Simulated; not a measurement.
# EuPtGe3: the cost of one run

Method: DFT PBE, scalar-relativistic, plane waves, PAW.

**1. The starting structure**

Symmetry: I4mm, No. 107, tetragonal system. Conventional cell: a = 4.515 Å, b = 4.515 Å, c = 10.103 Å, α = 90.00°, β = 90.00°, γ = 90.00°. Eu (site symmetry 4mm) is surrounded by 12 Ge at 3.32 to 3.46 Å and 5 Pt at 3.53 to 3.54 Å. Around Ge (site symmetry 4mm) lie 1 Pt at 2.46 Å and 4 Ge at 2.70 Å. Around Ge (site symmetry 2mm) lie 2 Pt at 2.51 Å and 2 Ge at 2.70 Å. Pt (site symmetry 4mm) has 5 Ge at 2.46 to 2.51 Å as nearest neighbours.

Structure file:

```
Eu Ge Pt
1.0
     4.51462    0.00000    0.00000
     0.00000    4.51462    0.00000
     0.00000    0.00000   10.10283
Eu Ge Pt
2 6 2
Cartesian
  0.0000 0.0000 -0.0179
  2.2573 2.2573 5.0335
  0.0000 0.0000 4.0859
  0.0000 2.2573 2.6023
  2.2573 0.0000 2.6023
  2.2573 2.2573 9.1373
  2.2573 4.5146 7.6537
  4.5146 2.2573 7.6537
  0.0000 0.0000 6.5462
  2.2573 2.2573 11.5976
```

The moments start at Eu 7.44, -7.44 μB.

**2. A single point with the electronic structure**

Contents of input.yaml:

```yaml
crystal:
  lattice:
    - [4.5146177807, 0.0, 0.0]
    - [0.0, 4.5146177807, 0.0]
    - [0.0, 0.0, 10.1028304915]
  atoms:
    - { symbol: Eu, position: [0.0, 0.0, -0.0017684363], spin: 7.44 }
    - { symbol: Ge, position: [0.0, 0.0, 0.4044323907] }
    - { symbol: Ge, position: [0.0, 0.5, 0.2575765004] }
    - { symbol: Ge, position: [0.5, 0.0, 0.2575765004] }
    - { symbol: Pt, position: [0.0, 0.0, 0.6479531743] }
    - { symbol: Eu, position: [0.5, 0.5, 0.4982314729], spin: -7.44 }
    - { symbol: Ge, position: [0.5, 0.5, 0.9044324111] }
    - { symbol: Ge, position: [0.5, 1.0, 0.7575763643] }
    - { symbol: Ge, position: [1.0, 0.5, 0.7575763643] }
    - { symbol: Pt, position: [0.5, 0.5, 1.147953258] }
basis:
  ecutwfc: 420
  ecutrho_ratio: 4
kpoints:
  mp_grid: { grid: [10, 10, 4] }
  band_path:
    path:
      - [[0.0, 0.0, 0.0], [0.5, 0.5, 0.0], [0.5, 0.5, 0.5], [0.5, 0.0, 0.5], [0.0, 0.0, 0.0], [0.0, 0.0, 1.0], [0.40015511, 0.0, 1.0]]
      - [[0.59984489, 0.0, 0.0], [0.0, 0.0, 0.0]]
      - [[0.5, 0.5, 0.0], [0.59984489, 0.40015511, 0.0]]
      - [[0.40015511, 0.40015511, 1.0], [0.0, 0.0, 1.0]]
    npoints: 10
hamiltonian:
  xc: pbe
scf:
  occupations: { method: gaussian, width: 0.05 }
  lower_state_search: "off"
  n_extra_bands: 48
output:
  forces: true
  stress: true
  eigenvalues: true
  populations: true
  hubbard: { sites: [{ species: Eu, l: f }] }
  dos: { projected: true, de: 0.02, nscf_kmesh: { grid: [15, 15, 6] } }
  bader: false
magnetization:
  spin_polarized: true
checkpoint:
  read: start.run
  write: ck
  compress: false
  write_wavefunctions: false
  write_every: 100000
```

start.run is the folder with the converged state of an earlier run on this cell.

The run is started by

```sh
> dft run input.yaml --threads 4 --pin off --max-ram 10240MiB --backend cpu --events-out ev --progress --plain --runs-dir out
```

What time and memory should one allow on 4 threads of Arm Neoverse V1, shared host?

About 8.3 min, with a peak of 4.4 GiB.
